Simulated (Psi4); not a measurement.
# C3H7B (SMILES C=CBC): OMP2/6-31G(d) (density fitting for correlation, spherical functions)

What is the energy change on altering one bond length of C3H7B at OMP2/6-31G* (density fitting for correlation, spherical functions)? 

The calculation is run with Psi4 1.11.

1 further run of the same task is left out (it didn't finish).

## (1) The structure to begin with

C3H7B has 11 atoms, charge 0, and is taken as a singlet. As SMILES, `C=CBC`. The coordinates come from a PBE0-D4/def2-TZVP relaxation. This is one conformer, not always the lowest.

Bond lengths: C1–C2 1.337 Å, C2–B3 1.544 Å, B3–C4 1.560 Å, C1–H5 1.087 Å, C1–H6 1.087 Å, C2–H7 1.091 Å, B3–H8 1.203 Å, C4–H9 1.098 Å, C4–H10 1.090 Å, C4–H11 1.098 Å. Some angles: C1–C2–B3 121.1°, C2–B3–C4 121.9°, C1–C2–H7 117.6°, B3–C2–H7 121.2°, C2–C1–H5 123.0°, C2–C1–H6 120.6°, C2–B3–H8 116.7°, C4–B3–H8 121.5°, B3–C4–H9 109.7°, B3–C4–H10 115.5°.

## (2) A single-point energy at OMP2/6-31G(d) (density fitting for correlation, spherical functions)

job.py

```python
import psi4

psi4.set_memory('1600 MB')
psi4.set_num_threads(1)
psi4.set_output_file('psi4.out', False)

molecule = psi4.geometry("""
0 1
C     -1.811200     0.396800     0.970100
C     -0.942800    -0.124700     0.097600
B      0.556800     0.239600     0.148600
C      1.587000    -0.368900    -0.853000
H     -2.871700     0.158400     0.964800
H     -1.475800     1.092700     1.734300
H     -1.331100    -0.818800    -0.648500
H      0.894500     1.017600     1.001800
H      1.279900    -0.144300    -1.882900
H      2.618100    -0.040700    -0.722200
H      1.561700    -1.464800    -0.790200
symmetry c1
no_reorient
no_com
""")

options = {'basis': '6-31G*', 'puream': True, 'e_convergence': 1e-09, 'd_convergence': 1e-08, 'scf_type': 'pk', 'num_frozen_docc': 4}
psi4.set_options(options)

E = psi4.energy("omp2")
print(f'total energy {E:.8f} hartree = {E * 27.211386:.5f} eV')
```

Command:

```sh
python job.py
```

psi4.out (excerpt; [...] marks lines left out):

```text
[...]
  Running in c1 symmetry.
[...]
  Nuclear repulsion =   98.722250610762131
[...]
  Multiplicity = 1
[...]
  Nalpha       = 15
  Nbeta        = 15
[...]
    Number of basis functions: 70
[...]
   @RHF iter   1:  -142.24139152265445   -1.04375e+00   5.39115e-03 DIIS/ADIIS
[...]
   @RHF iter  12:  -142.33822289751600   -1.42109e-12   2.87766e-09 DIIS
[...]
    Orbital Energies [Eh]
    ---------------------
    Doubly Occupied:
       1A    -11.243273     2A    -11.201844     3A    -11.185574
       4A     -7.577606     5A     -1.034403     6A     -0.941585
       7A     -0.787157     8A     -0.668697     9A     -0.602536
      10A     -0.572614    11A     -0.538004    12A     -0.528143
      13A     -0.457697    14A     -0.443807    15A     -0.378427
[...]
  @RHF Final Energy:  -142.33822289751600
   => Energetics <=
    Nuclear Repulsion Energy =             98.7222506107621314
    One-Electron Energy =                -385.7982174712765300
    Two-Electron Energy =                 144.7377439629984224
    Total Energy =                       -142.3382228975160047
[...]
 Multipole Moments:
 ------------------------------------------------------------------------------------
     Multipole            Electronic (a.u.)      Nuclear  (a.u.)        Total (a.u.)
 ------------------------------------------------------------------------------------
 L = 1.  Multiply by 2.5417464519 to convert [e a0] to [Debye]
 Dipole X            :          6.3961795           -6.6941658           -0.2979864
 Dipole Y            :         -0.8596435            0.7885827           -0.0710608
 Dipole Z            :         -3.1949201            3.1904246           -0.0044955
 Magnitude           :                                                    0.3063751
[...]
	Warning: cc_lambda option is changed to TRUE
	For this residual convergence, default PCG convergence is:     1.00e-07
[...]
	DF-MP2 Total Energy (a.u.)         :  -142.78795034304761
[...]
	DF-MP2 Total Energy (a.u.)         :  -142.79324483734240
[...]
	DF-OMP2 Total Energy (a.u.)        :  -142.79324483734055
[...]
```

Standard output:

```text
total energy -142.79324484 hartree = -3885.60210 eV
```

It took 12 s on 1 thread of Intel Xeon Platinum 8259CL at 2.50GHz (Skylake/Cascade Lake), shared host; peak memory 0.27 GiB.

## (3) The distorted shape, same level

job.in

```
memory 1600 mb

molecule mol {
  0 1
  C     -3.33563117     0.68618601     2.12512364
  C     -1.69459300    -0.29930616     0.47633760
  B      1.13924029     0.38912107     0.57271363
  C      3.08603615    -0.76077728    -1.32003606
  H     -5.33968573     0.23567530     2.11510809
  H     -2.70181703     2.00124642     3.56925234
  H     -2.42837366    -1.61096507    -0.93358707
  H      1.77740080     1.85932799     2.18502796
  H      2.41866047    -0.27268748    -3.55816532
  H      5.03453275    -0.14056917    -1.07285988
  H      3.03822607    -2.83172814    -1.20136126
  units bohr
  symmetry c1
  no_reorient
  no_com
}

set globals {
  basis           6-31G*
  puream          true
  e_convergence   1e-09
  d_convergence   1e-08
  scf_type        pk
  num_frozen_docc 4
}

energy_value, wavefunction = energy('omp2', return_wfn=True)
print_variables()
```

Command:

```sh
psi4 -n 1 job.in job.out
```

job.out (excerpt; [...] marks lines left out):

```text
[...]
  Running in c1 symmetry.
[...]
  Nuclear repulsion =   98.188331212326673
[...]
  Multiplicity = 1
[...]
  Nalpha       = 15
  Nbeta        = 15
[...]
    Number of basis functions: 70
[...]
   @RHF iter   1:  -142.22563498487153   -1.12268e+00   5.33045e-03 ADIIS/DIIS
[...]
   @RHF iter  12:  -142.32437715340049   -2.07478e-12   3.35003e-09 DIIS
[...]
    Orbital Energies [Eh]
    ---------------------
    Doubly Occupied:
       1A    -11.243219     2A    -11.205305     3A    -11.201982
       4A     -7.579347     5A     -1.034369     6A     -0.929726
       7A     -0.786634     8A     -0.668402     9A     -0.602920
      10A     -0.571609    11A     -0.531649    12A     -0.510603
      13A     -0.458462    14A     -0.442296    15A     -0.378038
[...]
  @RHF Final Energy:  -142.32437715340049
   => Energetics <=
    Nuclear Repulsion Energy =             98.1883312123266734
    One-Electron Energy =                -384.7362938229334191
    Two-Electron Energy =                 144.2235854572062692
    Total Energy =                       -142.3243771534004907
[...]
 Multipole Moments:
 ------------------------------------------------------------------------------------
     Multipole            Electronic (a.u.)      Nuclear  (a.u.)        Total (a.u.)
 ------------------------------------------------------------------------------------
 L = 1.  Multiply by 2.5417464519 to convert [e a0] to [Debye]
 Dipole X            :          3.8932584           -4.1699830           -0.2767246
 Dipole Y            :          0.9704424           -1.0574794           -0.0870370
 Dipole Z            :        -11.6052382           11.6555341            0.0502959
 Magnitude           :                                                    0.2944175
[...]
	Warning: cc_lambda option is changed to TRUE
	For this residual convergence, default PCG convergence is:     1.00e-07
[...]
	DF-MP2 Total Energy (a.u.)         :  -142.77562132808129
[...]
	DF-MP2 Total Energy (a.u.)         :  -142.78108372657624
[...]
	DF-OMP2 Total Energy (a.u.)        :  -142.78108372657798
[...]
```

Wall time 14 s (1 thread of Intel Xeon Platinum 8259CL at 2.50GHz (Skylake/Cascade Lake), shared host); peak memory 0.27 GiB.

## (4) Outcome

Level: OMP2/6-31G* (density fitting for correlation, spherical functions), 4 core orbitals frozen.

```
                                                         quantity          value
                                        first shape: total energy  -142.79324 Eh
                 first shape: HOMO energy (Hartree–Fock orbitals)      -10.30 eV
                 first shape: LUMO energy (Hartree–Fock orbitals)        2.62 eV
               first shape: HOMO–LUMO gap (Hartree–Fock orbitals)       12.92 eV
         first shape: correlation energy (4 core orbitals frozen)     -455.0 mEh
                                    distorted shape: total energy  -142.78108 Eh
             distorted shape: HOMO energy (Hartree–Fock orbitals)      -10.29 eV
             distorted shape: LUMO energy (Hartree–Fock orbitals)        2.57 eV
           distorted shape: HOMO–LUMO gap (Hartree–Fock orbitals)       12.86 eV
     distorted shape: correlation energy (4 core orbitals frozen)     -456.7 mEh
energy change with the C4–H9 bond stretched from 1.098 to 1.263 Å       0.331 eV
```

In words: With the C4–H9 bond stretched from 1.098 to 1.263 Å the energy rises by 0.33 eV (7.6 kcal/mol). The first shape isn't relaxed at this level, so the change isn't measured from a minimum.
